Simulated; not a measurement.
# SnSbS: what a guessed cell relaxes into, part 2 of 3

The task: take a trial cell of SnSbS to zero force and stress.

DFT PBE, scalar-relativistic, plane waves, PAW. Earlier steps stand in the parts before.

## (3) Relaxation on the finer mesh

Contents of input.yaml:

```yaml
crystal:
  lattice:
    - [4.76378909, 0.0, 0.0]
    - [-2.38189454, 4.12556237, 0.0]
    - [0.0, 0.0, 9.00985987]
  atoms:
    - { symbol: Sn, position: [0.33333333, 0.66666667, 0.75] }
    - { symbol: Sn, position: [0.66666667, 0.33333333, 0.25] }
    - { symbol: Sb, position: [0.33333333, 0.66666667, 0.25] }
    - { symbol: Sb, position: [0.66666667, 0.33333333, 0.75] }
    - { symbol: S, position: [0.0, 0.0, 0.0] }
    - { symbol: S, position: [0.0, 0.0, 0.5] }
basis:
  ecutwfc: 420
kpoints:
  mp_grid: { grid: [12, 12, 4] }
hamiltonian:
  xc: pbe
scf:
  occupations: { method: gaussian, width: 0.1 }
output:
  forces: true
  stress: true
  eigenvalues: true
relax:
  adjacent_minimum: "off"
  f_tol: 0.01
  max_steps: 80
  cell: { stress_tol: 0.05 }
```

Run with:

```bash
$ dft run input.yaml --threads 1 --pin off --max-ram 2560MiB --backend cpu --events-out ev --progress --plain --runs-dir out
```

Output:

```text
Warning: RAYON_NUM_THREADS=1 ignored (pool sized by the plan → 1); use --threads N
Engine: dft, x86_64-unknown-linux-gnu
Pseudopotentials: kind: paw
Pseudopotential: Sn, paw, valence charge 14, recommended cutoff 420 eV (normal), Sn.paw
Pseudopotential: Sb, paw, valence charge 15, recommended cutoff 420 eV (normal), Sb.paw
Pseudopotential: S, paw, valence charge 6, recommended cutoff 420 eV (normal), S.paw
Functional definition: PBE
  parameter kappa = 0.804
  parameter beta = 0.06672455060314922
  exchange = pbe_x(kappa = kappa, mu = beta*pi^2/3)
  correlation = pbe_c(beta = beta)
Crystal: 6 atoms, lattice volume = 177.074 Å³
Basis set: ecut = 420 eV, 3409 PW (Γ), exchange–correlation on 64×64×128 points (8 copies of the dense FFT grid, shifted against one another)
Bands: 42, of which v1, the nominal top of the filled ones, is band 35 counted from 1 (34 counted from 0)
Symmetry: 24 space group operations
Space group: P63/mmc (ITA 194), of the structure as read, at distance tolerance 5.6e-5 Å
k-points: 57 of 576
Non-local potential: Sn, projectors of the file, l = 0: 2, l = 1: 2, l = 2: 2, l = 3: 2
Non-local potential: Sb, projectors of the file, l = 0: 2, l = 1: 2, l = 2: 2, l = 3: 2
Non-local potential: S, projectors of the file, l = 0: 2, l = 1: 2, l = 2: 2
PAW form: soft (Blöchl's): semilocal exchange-correlation on the pseudo side does not see the compensation charge
PAW one-centre angular grid: Sn, 590 points (default); XC on 64 Gauss nodes
PAW one-centre angular grid: Sb, 590 points (default); XC on 64 Gauss nodes
PAW one-centre angular grid: S, 110 points (default); XC on 64 Gauss nodes
Initial density: superposition of atomic densities (neutral atoms: chi_scale 0, normalization atom), corrected by the library's trained network
Initial wavefunctions: pseudopotential atomic-orbital guess
Functional: x = pbe(κ = 0.804, μ = 0.2195149727645171), c = pbe(β = 0.06672455060314922)
SCF iter   1: F=—  HF=-26818.527204 eV  |F-HF|=—  |Δ(HF+E_count)|=         —  Δρ=3.08e-3  dr2=3.73e-2  ethr=1.77e-3  ⟨swp⟩=8.2  Hψ=10528  notcnv=0
preconditioner: auto → Kerker (q_TF=auto, 2.337 Å⁻¹)  [metal: Δε(μ)=0.030 eV  Ē_g=7.062 eV  σ=0.100 eV  W_gap=0.17  n_scr=36 (ndim 8)  ℏωp=15.3 eV  f_vac=0.000  D(μ)=2.64/eV (n_scr^D=10)]
SCF iter   2: F=—  HF=-26818.521930 eV  |F-HF|=—  |Δ(HF+E_count)|=   5.27e-3  Δρ=1.77e-3  dr2=1.29e-2  ethr=5.33e-5  ⟨swp⟩=1.6  Hψ=3599  notcnv=0
SCF iter   3: F=—  HF=-26818.520510 eV  |F-HF|=—  |Δ(HF+E_count)|=   1.42e-3  Δρ=4.49e-4  dr2=4.01e-4  ethr=1.84e-5  ⟨swp⟩=2.0  Hψ=2876  notcnv=0
SCF iter   4: F=—  HF=-26818.520399 eV  |F-HF|=—  |Δ(HF+E_count)|=   1.12e-4  Δρ=1.73e-4  dr2=7.54e-5  ethr=5.73e-7  ⟨swp⟩=2.3  Hψ=4472  notcnv=0
SCF iter   5: F=—  HF=-26818.520569 eV  |F-HF|=—  |Δ(HF+E_count)|=   1.71e-4  Δρ=5.26e-5  dr2=5.37e-6  ethr=1.08e-7  ⟨swp⟩=2.0  Hψ=3743  notcnv=0
SCF iter   6: F=—  HF=-26818.520572 eV  |F-HF|=—  |Δ(HF+E_count)|=   2.35e-6  Δρ=1.57e-5  dr2=5.53e-7  ethr=7.67e-9  ⟨swp⟩=2.1  Hψ=3444  notcnv=0
SCF iter   7: F=-26818.520572 eV  HF=-26818.520572 eV  |F-HF|=1.60e-8  |Δ(HF+E_count)|=   5.83e-8  Δρ=3.73e-6  dr2=4.96e-8  ethr=1.43e-10  ⟨swp⟩=10.1  Hψ=11983  notcnv=0
SCF 1 converged in 7 iterations: F = -26818.520572 eV  dr2 = 4.96e-8
relax step   1: F+E_penalty+E_count = -26818.52057188 eV  Δ(F+E_penalty+E_count) = +0.000e0 eV  max|allowed force component| = 9.406e-17 eV/Å  Δτ_max = 0.0000 Å  P = +0.404 GPa  Ω = 177.074 Å³  (7 SCF iters, dr2 threshold 1.00e-7 eV, accepted)
Crystal: 6 atoms, lattice volume = 176.588 Å³
Basis set: ecut = 420 eV, 3431 PW (Γ), exchange–correlation on 64×64×128 points (8 copies of the dense FFT grid, shifted against one another)
Initial density: handed on by an earlier stage of this run
Initial wavefunctions: those handed on with the density
iter 1 solved again at ethr=1.19e-5 eV; its pass at ethr=3.10e-3 eV (dr2=8.32e-3 eV) is discarded
SCF iter   1: F=—  HF=-26818.953339 eV  |F-HF|=—  |Δ(HF+E_count)|=         —  Δρ=1.87e-3  dr2=8.22e-3  ethr=1.19e-5  ⟨swp⟩=1.7  Hψ=14370  notcnv=0
preconditioner: auto → Kerker (q_TF=auto, 2.338 Å⁻¹)  [metal: Δε(μ)=0.089 eV  Ē_g=6.934 eV  σ=0.100 eV  W_gap=0.46  n_scr=36 (ndim 8)  ℏωp=15.3 eV  f_vac=0.000  D(μ)=2.30/eV (n_scr^D=10)]
SCF iter   2: F=—  HF=-26818.952775 eV  |F-HF|=—  |Δ(HF+E_count)|=   5.64e-4  Δρ=1.17e-3  dr2=3.32e-3  ethr=1.17e-5  ⟨swp⟩=1.0  Hψ=2394  notcnv=0
SCF iter   3: F=—  HF=-26818.952676 eV  |F-HF|=—  |Δ(HF+E_count)|=   9.89e-5  Δρ=2.53e-4  dr2=2.52e-4  ethr=4.75e-6  ⟨swp⟩=2.0  Hψ=2936  notcnv=0
SCF iter   4: F=—  HF=-26818.952903 eV  |F-HF|=—  |Δ(HF+E_count)|=   2.26e-4  Δρ=1.12e-4  dr2=5.91e-5  ethr=3.60e-7  ⟨swp⟩=2.5  Hψ=3615  notcnv=0
SCF iter   5: F=—  HF=-26818.952911 eV  |F-HF|=—  |Δ(HF+E_count)|=   8.49e-6  Δρ=3.11e-5  dr2=5.40e-6  ethr=8.44e-8  ⟨swp⟩=2.0  Hψ=3138  notcnv=0
SCF iter   6: F=-26818.952911 eV  HF=-26818.952911 eV  |F-HF|=9.61e-8  |Δ(HF+E_count)|=   6.94e-8  Δρ=9.35e-6  dr2=2.69e-7  ethr=8.57e-10  ⟨swp⟩=5.2  Hψ=11002  notcnv=0
SCF 2 converged in 6 iterations: F = -26818.952911 eV  dr2 = 2.69e-7
relax step   2: F+E_penalty+E_count = -26818.95291093 eV  Δ(F+E_penalty+E_count) = -4.323e-1 eV  max|allowed force component| = 1.095e-16 eV/Å  Δτ_max = 0.0000 Å  P = -1.490 GPa  Ω = 176.588 Å³  energy of the carried Pulay correction = -3.097e-5 eV  (6 SCF iters, dr2 threshold 6.00e-7 eV, accepted)
Crystal: 6 atoms, lattice volume = 169.142 Å³
Basis set: ecut = 420 eV, 3333 PW (Γ), exchange–correlation on 64×64×128 points (8 copies of the dense FFT grid, shifted against one another)
iter 1 solved again at ethr=1.55e-5 eV; its pass at ethr=3.10e-3 eV (dr2=1.08e-2 eV) is discarded
SCF iter   1: F=—  HF=-26819.253207 eV  |F-HF|=—  |Δ(HF+E_count)|=         —  Δρ=1.71e-3  dr2=1.02e-2  ethr=1.55e-5  ⟨swp⟩=2.6  Hψ=14313  notcnv=0
preconditioner: auto → Kerker (q_TF=auto, 2.355 Å⁻¹)  [metal: Δε(μ)=0.016 eV  Ē_g=7.031 eV  σ=0.100 eV  W_gap=0.09  n_scr=36 (ndim 8)  ℏωp=15.6 eV  f_vac=0.000  D(μ)=2.29/eV (n_scr^D=10)]
SCF iter   2: F=—  HF=-26819.251846 eV  |F-HF|=—  |Δ(HF+E_count)|=   1.36e-3  Δρ=9.91e-4  dr2=3.62e-3  ethr=1.46e-5  ⟨swp⟩=1.0  Hψ=2396  notcnv=0
SCF iter   3: F=—  HF=-26819.251151 eV  |F-HF|=—  |Δ(HF+E_count)|=   6.95e-4  Δρ=1.98e-4  dr2=1.50e-4  ethr=5.18e-6  ⟨swp⟩=1.9  Hψ=2725  notcnv=0
SCF iter   4: F=—  HF=-26819.251290 eV  |F-HF|=—  |Δ(HF+E_count)|=   1.39e-4  Δρ=7.75e-5  dr2=2.21e-5  ethr=2.14e-7  ⟨swp⟩=2.2  Hψ=3799  notcnv=0
SCF iter   5: F=—  HF=-26819.251290 eV  |F-HF|=—  |Δ(HF+E_count)|=   4.08e-7  Δρ=2.39e-5  dr2=2.99e-6  ethr=3.15e-8  ⟨swp⟩=2.3  Hψ=3300  notcnv=0
SCF iter   6: F=-26819.251290 eV  HF=-26819.251290 eV  |F-HF|=8.30e-8  |Δ(HF+E_count)|=   8.71e-8  Δρ=7.79e-6  dr2=1.85e-7  ethr=8.57e-10  ⟨swp⟩=7.3  Hψ=10371  notcnv=0
SCF 3 converged in 6 iterations: F = -26819.251290 eV  dr2 = 1.85e-7
relax step   3: F+E_penalty+E_count = -26819.25128957 eV  Δ(F+E_penalty+E_count) = -2.984e-1 eV  max|allowed force component| = 5.551e-17 eV/Å  Δτ_max = 0.0000 Å  P = -1.271 GPa  Ω = 169.142 Å³  energy of the carried Pulay correction = +1.132e-3 eV  (6 SCF iters, dr2 threshold 6.00e-7 eV, accepted)
[... from here on, the SCF cycles and remarks between the steps are left out ...]
relax step   4: F+E_penalty+E_count = -26819.48667278 eV  Δ(F+E_penalty+E_count) = -2.354e-1 eV  max|allowed force component| = 1.110e-16 eV/Å  Δτ_max = 0.0000 Å  P = -0.773 GPa  Ω = 161.279 Å³  energy of the carried Pulay correction = +2.430e-3 eV  (6 SCF iters, dr2 threshold 6.00e-7 eV, accepted)
relax step   5: F+E_penalty+E_count = -26819.64527655 eV  Δ(F+E_penalty+E_count) = -1.586e-1 eV  max|allowed force component| = 1.927e-16 eV/Å  Δτ_max = 0.0000 Å  P = -0.241 GPa  Ω = 153.805 Å³  energy of the carried Pulay correction = +3.721e-3 eV  (6 SCF iters, dr2 threshold 6.00e-7 eV, accepted)
relax step   6: F+E_penalty+E_count = -26819.70026725 eV  Δ(F+E_penalty+E_count) = -5.499e-2 eV  max|allowed force component| = 8.789e-17 eV/Å  Δτ_max = 0.0000 Å  P = +0.551 GPa  Ω = 146.823 Å³  energy of the carried Pulay correction = +4.979e-3 eV  (6 SCF iters, dr2 threshold 6.00e-7 eV, accepted)
relax step   7: F+E_penalty+E_count = -26819.70188869 eV  Δ(F+E_penalty+E_count) = -1.621e-3 eV  max|allowed force component| = 1.326e-16 eV/Å  Δτ_max = 0.0000 Å  P = -0.228 GPa  Ω = 148.807 Å³  energy of the carried Pulay correction = +4.590e-3 eV  (6 SCF iters, dr2 threshold 6.00e-7 eV, accepted)
relax step   8: F+E_penalty+E_count = -26819.70245880 eV  Δ(F+E_penalty+E_count) = -5.701e-4 eV  max|allowed force component| = 8.789e-17 eV/Å  Δτ_max = 0.0000 Å  P = -0.006 GPa  Ω = 148.183 Å³  energy of the carried Pulay correction = +4.711e-3 eV  (6 SCF iters, dr2 threshold 1.64e-7 eV, accepted)
relax step   9: F+E_penalty+E_count = -26819.70153998 eV  Δ(F+E_penalty+E_count) = +9.188e-4 eV  max|allowed force component| = 7.710e-17 eV/Å  Δτ_max = 0.0000 Å  P = -0.017 GPa  Ω = 148.183 Å³  stress off target by 5.02e-2 GPa  SCF on the basis re-selected at this cell (its energy is not comparable with the rows above)  (6 SCF iters)
relax step  10: F+E_penalty+E_count = -26819.70161921 eV  Δ(F+E_penalty+E_count) = -7.923e-5 eV  max|allowed force component| = 9.714e-17 eV/Å  Δτ_max = 0.0000 Å  P = +0.002 GPa  Ω = 148.066 Å³  energy of the carried Pulay correction = +2.188e-5 eV  (6 SCF iters, dr2 threshold 6.29e-9 eV, accepted)
iter 1 solved again at ethr=1.62e-7 eV; its pass at ethr=3.10e-3 eV (dr2=1.14e-4 eV) is discarded
SCF iter   1: F=—  HF=-26819.701547 eV  |F-HF|=—  |Δ(HF+E_count)|=         —  Δρ=1.95e-6  dr2=3.13e-9  ethr=1.62e-7  ⟨swp⟩=3.2  Hψ=16490  notcnv=0
eigensolver tolerance schedule: the retry pair's looser diagonalisation over-reported the residual by 36297.63 of it (diagonalisation noise at an unbounded share of the residual, at the tolerance the schedule requests for it); recorded, not acted on — ethr = c·dr2/N_el stays at c = 1.0e-1
preconditioner: auto → Kerker (q_TF=auto, 2.408 Å⁻¹)  [metal: Δε(μ)=0.014 eV  Ē_g=13.990 eV  σ=0.100 eV  W_gap=0.08  n_scr=34 (ndim 8)  ℏωp=21.6 eV  f_vac=0.000  D(μ)=4.34/eV (n_scr^D=22)]
SCF iter   2: F=—  HF=-26819.701592 eV  |F-HF|=—  |Δ(HF+E_count)|=   4.45e-5  Δρ=1.29e-6  dr2=1.60e-9  ethr=4.48e-12  ⟨swp⟩=4.0  Hψ=7045  notcnv=0
SCF iter   3: F=—  HF=-26819.701592 eV  |F-HF|=—  |Δ(HF+E_count)|=  1.71e-10  Δρ=8.98e-7  dr2=7.57e-10  ethr=2.28e-12  ⟨swp⟩=1.0  Hψ=2394  notcnv=0
SCF iter   4: F=—  HF=-26819.701592 eV  |F-HF|=—  |Δ(HF+E_count)|=  3.64e-11  Δρ=2.96e-7  dr2=9.52e-11  ethr=1.08e-12  ⟨swp⟩=2.0  Hψ=4398  notcnv=0
iter 5 did not close the SCF: its close was put off for the readings that it lacked (scf_convergence_deferred on its scf_iter line)
SCF iter   5: F=-26819.701592 eV  HF=-26819.701592 eV  |F-HF|=2.18e-11  |Δ(HF+E_count)|=  1.09e-11  Δρ=1.79e-7  dr2=3.46e-11  ethr=1.00e-12  ⟨swp⟩=1.0  Hψ=2394  notcnv=0
iter 6 did not close the SCF: its close was put off for the readings that it lacked (scf_convergence_deferred on its scf_iter line)
SCF iter   6: F=-26819.701592 eV  HF=-26819.701592 eV  |F-HF|=7.28e-12  |Δ(HF+E_count)|=  1.09e-11  Δρ=7.39e-8  dr2=6.50e-12  ethr=1.00e-12  ⟨swp⟩=1.0  Hψ=2394  notcnv=0
iter 7 did not close the SCF: its close was put off for the readings that it lacked (scf_convergence_deferred on its scf_iter line)
SCF iter   7: F=-26819.701592 eV  HF=-26819.701592 eV  |F-HF|=1.46e-11  |Δ(HF+E_count)|=  1.46e-11  Δρ=4.44e-8  dr2=2.32e-12  ethr=1.00e-12  ⟨swp⟩=1.0  Hψ=2394  notcnv=0
iter 8 did not close the SCF: its close was put off for the readings that it lacked (scf_convergence_deferred on its scf_iter line)
SCF iter   8: F=-26819.701592 eV  HF=-26819.701592 eV  |F-HF|=1.09e-11  |Δ(HF+E_count)|=  3.64e-12  Δρ=1.72e-8  dr2=3.39e-13  ethr=1.00e-12  ⟨swp⟩=1.0  Hψ=2394  notcnv=0
SCF iter   9: F=-26819.701592 eV  HF=-26819.701592 eV  |F-HF|=7.28e-12  |Δ(HF+E_count)|=  3.64e-12  Δρ=3.94e-9  dr2=1.68e-14  ethr=1.00e-12  ⟨swp⟩=1.9  Hψ=5219  notcnv=0
SCF 11 converged in 9 iterations: F = -26819.701592 eV  dr2 = 1.68e-14
relax step  11: F+E_penalty+E_count = -26819.70159187 eV  Δ(F+E_penalty+E_count) = +2.735e-5 eV  max|allowed force component| = 1.280e-16 eV/Å  Δτ_max = 0.0000 Å  P = +0.002 GPa  Ω = 148.066 Å³  stress off target by 4.83e-2 GPa  SCF on the basis re-selected at this cell (its energy is not comparable with the rows above)  (9 SCF iters)
basis re-selected at this cell: Δ(F+E_penalty+E_count) = +2.735e-5 eV, ΔP = +0.000 GPa vs the last step (what re-selecting the basis moved, of the pressure what is left beyond the Pulay correction that the steps carried, after the strain that the cell walked since its last selection, with what the two solves' SCF thresholds leave and, on support functions, any second-order correction that the steps lacked; it is no measure of the basis error at this ecutwfc). This SCF's stress stands 4.83e-2 GPa from its target on what of the cell is left free (relax.cell.stress_tol is 5.00e-2 GPa) and its largest allowed force component is 1.28e-16 eV/Å (relax.f_tol is 1.00e-2 eV/Å): within both
SCF converged after 9 iterations
Free energy (F): -26819.701592 eV
Harris-Foulkes:  -26819.701592 eV  (|F-HF|=7.28e-12)
Internal energy: -26819.679870 eV  (E = F + TS)
E sigma→0 (E₀):  -26819.690731 eV
Entropy (-TS):   -0.021722 eV (-3.620 meV/atom)
Fermi energy:    9.426605 eV
--- Per-component energies (eV) ---
  E_band       = -499.643353
  E_kinetic    = 993.088438
  E_local      = -5177.115496  (includes V_loc(G=0)·N_el)
  E_nonlocal   = 716.374945
  E_hartree    = 2614.066867
  E_xc         = -1233.832153
  E_vxc        = -556.049726  (∫ρ·V_xc dr)
  E_paw        = -18620.740906  (= ΣΔE_a)
  E_vpaw       = -1704.075251  (= ΣTr[D̂ρ^β])
  E_aug_tail   = -0.000001  (compensation charges beyond the density's cutoff)
  E_ewald      = -6111.521565
  E_smearing   = -0.021722  (= −TS)
  E_closure    = 0.000000  (closes the sum)
  Σ components = -26819.701592   (vs F -26819.701592, Δ=0.00e0)
--- Forces (eV/Å), atoms counted from 1 ---
  atom   1  Sn     0.00000000     0.00000000     0.00000000
  atom   2  Sn    -0.00000000     0.00000000    -0.00000000
  atom   3  Sb     0.00000000     0.00000000     0.00000000
  atom   4  Sb    -0.00000000     0.00000000    -0.00000000
  atom   5  S     -0.00000000    -0.00000000     0.00000000
  atom   6  S      0.00000000    -0.00000000     0.00000000
  max |Σ_I F_I| component: 9.25e-18 eV/Å
--- Stress (GPa, compression-positive) ---
        0.027507      -0.000000       0.000000
       -0.000000       0.027507       0.000000
        0.000000       0.000000      -0.048346
  P = ⅓ Tr σ = 0.0022 GPa (0.022 kbar)
--- Band table (eV; the first three rows and the last of 57) ---
  k-point 0: bands = ["-19.6452", "-19.6451", "-19.6395", "-19.6395", "-19.6395", "-19.6395", "-19.6305", "-19.6305", "-19.6280", "-19.6280", "-12.0675", "-12.0556", "-12.0253", "-12.0253", "-12.0185", "-12.0185", "-12.0115", "-12.0115", "-12.0110", "-12.0110", "-3.5661", "-2.0631", "-0.3595", "0.1071", "4.5473", "6.0648", "6.3862", "6.3862", "6.5136", "6.7330", "6.7330", "7.5663", "7.7501", "7.7501", "8.1975", "8.1975", "8.7146", "9.6745", "11.5861", "11.5861", "13.1262", "13.9575"]
  k-point 1: bands = ["-19.6451", "-19.6451", "-19.6396", "-19.6396", "-19.6396", "-19.6396", "-19.6301", "-19.6301", "-19.6283", "-19.6283", "-12.0659", "-12.0575", "-12.0247", "-12.0247", "-12.0201", "-12.0201", "-12.0111", "-12.0111", "-12.0105", "-12.0105", "-3.4169", "-2.4145", "-0.1374", "0.1193", "4.7284", "5.9905", "6.1621", "6.5233", "6.5233", "6.8750", "6.8750", "7.4899", "7.4899", "7.9212", "7.9212", "8.0787", "8.2534", "10.4704", "11.8474", "12.0911", "12.0911", "14.2607"]
  k-point 2: bands = ["-19.6450", "-19.6450", "-19.6396", "-19.6396", "-19.6396", "-19.6396", "-19.6292", "-19.6292", "-19.6292", "-19.6292", "-12.0618", "-12.0618", "-12.0229", "-12.0229", "-12.0229", "-12.0229", "-12.0104", "-12.0104", "-12.0104", "-12.0104", "-2.9949", "-2.9949", "0.0845", "0.0845", "5.2339", "5.2339", "6.8777", "6.8777", "6.8819", "6.8819", "6.8819", "6.8819", "7.4083", "7.4083", "7.4083", "7.4083", "9.7675", "9.7675", "12.6835", "12.6835", "13.2027", "13.2027"]
  k-point 56: bands = ["-19.6443", "-19.6443", "-19.6408", "-19.6408", "-19.6400", "-19.6400", "-19.6295", "-19.6295", "-19.6292", "-19.6292", "-12.0572", "-12.0572", "-12.0232", "-12.0232", "-12.0229", "-12.0229", "-12.0122", "-12.0122", "-12.0024", "-12.0024", "-2.2746", "-2.2746", "-0.0185", "-0.0185", "1.5606", "1.5606", "5.8111", "5.8111", "7.3818", "7.3818", "7.6508", "7.6508", "9.0443", "9.0443", "9.2788", "9.2788", "10.3079", "10.3079", "12.5107", "12.5107", "13.4744", "13.4744"]
--- Relaxed structure (9 steps of the walk, 9 accepted, 2 SCFs on fresh bases) ---
  F+E_penalty+E_count = -26819.70159187 eV   max|allowed force component| = 1.280e-16 eV/Å   (the final SCF, on the basis selected at the relaxed cell)
  cell:  # Å, volume = 148.0660 Å³
    - [5.0060181235370775, -3.0335369970411234e-9, 1.1913386849262152e-33]
    - [-2.503009059141418, 4.3353388683051834, 2.1398879109285554e-33]
    - [1.8411905823929427e-33, 5.974212798813464e-33, 6.822441330045719]
  atoms:
    - { symbol: Sn, position: [0.33333333333333337, 0.6666666666666667, 0.7500000000000001] }
    - { symbol: Sn, position: [0.6666666666666666, 0.33333333333333337, 0.25] }
    - { symbol: Sb, position: [0.33333333333333337, 0.6666666666666667, 0.25] }
    - { symbol: Sb, position: [0.6666666666666666, 0.33333333333333337, 0.7500000000000001] }
    - { symbol: S, position: [3.7203908015429557e-34, -2.8670235084860596e-36, 4.373272304795911e-36] }
    - { symbol: S, position: [3.448866013642812e-34, -1.8427972322159383e-35, 0.5] }
```

It took 9.7 min on 1 thread of AMD EPYC (Zen 3), shared host; peak memory 0.65 GiB.

Step by step:

| step | energy from step 1 (eV/cell) | largest force component (eV/Å) | pressure (GPa) | volume (Å³) |
| --- | --- | --- | --- | --- |
| 1 | 0.0000 | 0.0000 | 0.40 | 177.07 |
| 2 | -0.4323 | 0.0000 | -1.49 | 176.59 |
| 3 | -0.7307 | 0.0000 | -1.27 | 169.14 |
| 4 | -0.9661 | 0.0000 | -0.77 | 161.28 |
| 5 | -1.1247 | 0.0000 | -0.24 | 153.81 |
| 6 | -1.1797 | 0.0000 | 0.55 | 146.82 |
| 7 | -1.1813 | 0.0000 | -0.23 | 148.81 |
| 8 | -1.1819 | 0.0000 | -0.01 | 148.18 |
| 9 | -1.1810 | 0.0000 | -0.02 | 148.18 |
| 10 | -1.1810 | 0.0000 | 0.00 | 148.07 |
| 11 | -1.1810 | 0.0000 | 0.00 | 148.07 |

Step 1 is the start. Steps 9, 11 each repeat the geometry before them on a plane-wave basis chosen anew, so the energy can jump there without any move.

|  | before | after | change |
| --- | --- | --- | --- |
| a (Å) | 4.764 | 5.006 | +5.1 % |
| b (Å) | 4.764 | 5.006 | +5.1 % |
| c (Å) | 9.010 | 6.822 | -24.3 % |
| volume (Å³/atom) | 29.51 | 24.68 | -16.4 % |
| shortest distance (Å) | 2.750 | 2.890 | +5.1 % |
| space group (0.01 Å) | P6_3/mmc | P6_3/mmc | same |

Forces and stress were held to the start's 24 operations: a distortion of lower symmetry was not tested.

## (4) Changed: no relaxation

Contents of input.yaml:

```yaml
crystal:
  lattice:
    - [5.0060181235, -3.0e-09, 0.0]
    - [-2.5030090591, 4.3353388683, 0.0]
    - [0.0, 0.0, 6.82244133]
  atoms:
    - { symbol: Sn, position: [0.3333333333, 0.6666666667, 0.75] }
    - { symbol: Sn, position: [0.6666666667, 0.3333333333, 0.25] }
    - { symbol: Sb, position: [0.3333333333, 0.6666666667, 0.25] }
    - { symbol: Sb, position: [0.6666666667, 0.3333333333, 0.75] }
    - { symbol: S, position: [0.0, 0.0, 0.0] }
    - { symbol: S, position: [0.0, 0.0, 0.5] }
basis:
  ecutwfc: 420
kpoints:
  mp_grid: { grid: [12, 12, 4] }
hamiltonian:
  xc: pbe
scf:
  occupations: { method: gaussian, width: 0.1 }
output:
  forces: true
  eigenvalues: true
  stress: true
```

Run with:

```bash
$ dft run input.yaml --threads 1 --pin off --max-ram 2560MiB --backend cpu --events-out ev --progress --plain --runs-dir out
```

Output (excerpt; [...] marks lines left out):

```text
Warning: RAYON_NUM_THREADS=1 ignored (pool sized by the plan → 1); use --threads N
[...]
Pseudopotentials: kind: paw
Pseudopotential: Sn, paw, valence charge 14, recommended cutoff 420 eV (normal), Sn.paw
Pseudopotential: Sb, paw, valence charge 15, recommended cutoff 420 eV (normal), Sb.paw
Pseudopotential: S, paw, valence charge 6, recommended cutoff 420 eV (normal), S.paw
Functional definition: PBE
[...]
Crystal: 6 atoms, lattice volume = 148.066 Å³
[...]
  atom   3  Sb     0.00000000     0.00000000    -0.00000000
  atom   4  Sb    -0.00000000    -0.00000000     0.00000000
  atom   5  S      0.00000000    -0.00000000     0.00000000
  atom   6  S      0.00000000    -0.00000000     0.00000000
[...]
--- Stress (GPa, compression-positive) ---
        0.027580      -0.000000       0.000000
       -0.000000       0.027580       0.000000
        0.000000       0.000000      -0.048416
  P = ⅓ Tr σ = 0.0022 GPa (0.022 kbar)
--- Band table (eV; the first three rows and the last of 57) ---
[...]
```

Run time: 45 s. Hardware: 1 thread of AMD EPYC (Zen 3), shared host; peak memory 0.59 GiB.

```tsv
run	ending	energy change	pressure (GPa)	gap (eV)	force (eV/Å)	cycles	time
step 3	converged	0	0.0	0.00	0.00	-	9.7 min
variant	converged	0.0 meV/atom	0.0	0.00	0.00	7	45 s
```


(Part 2 of 3 ends here.)
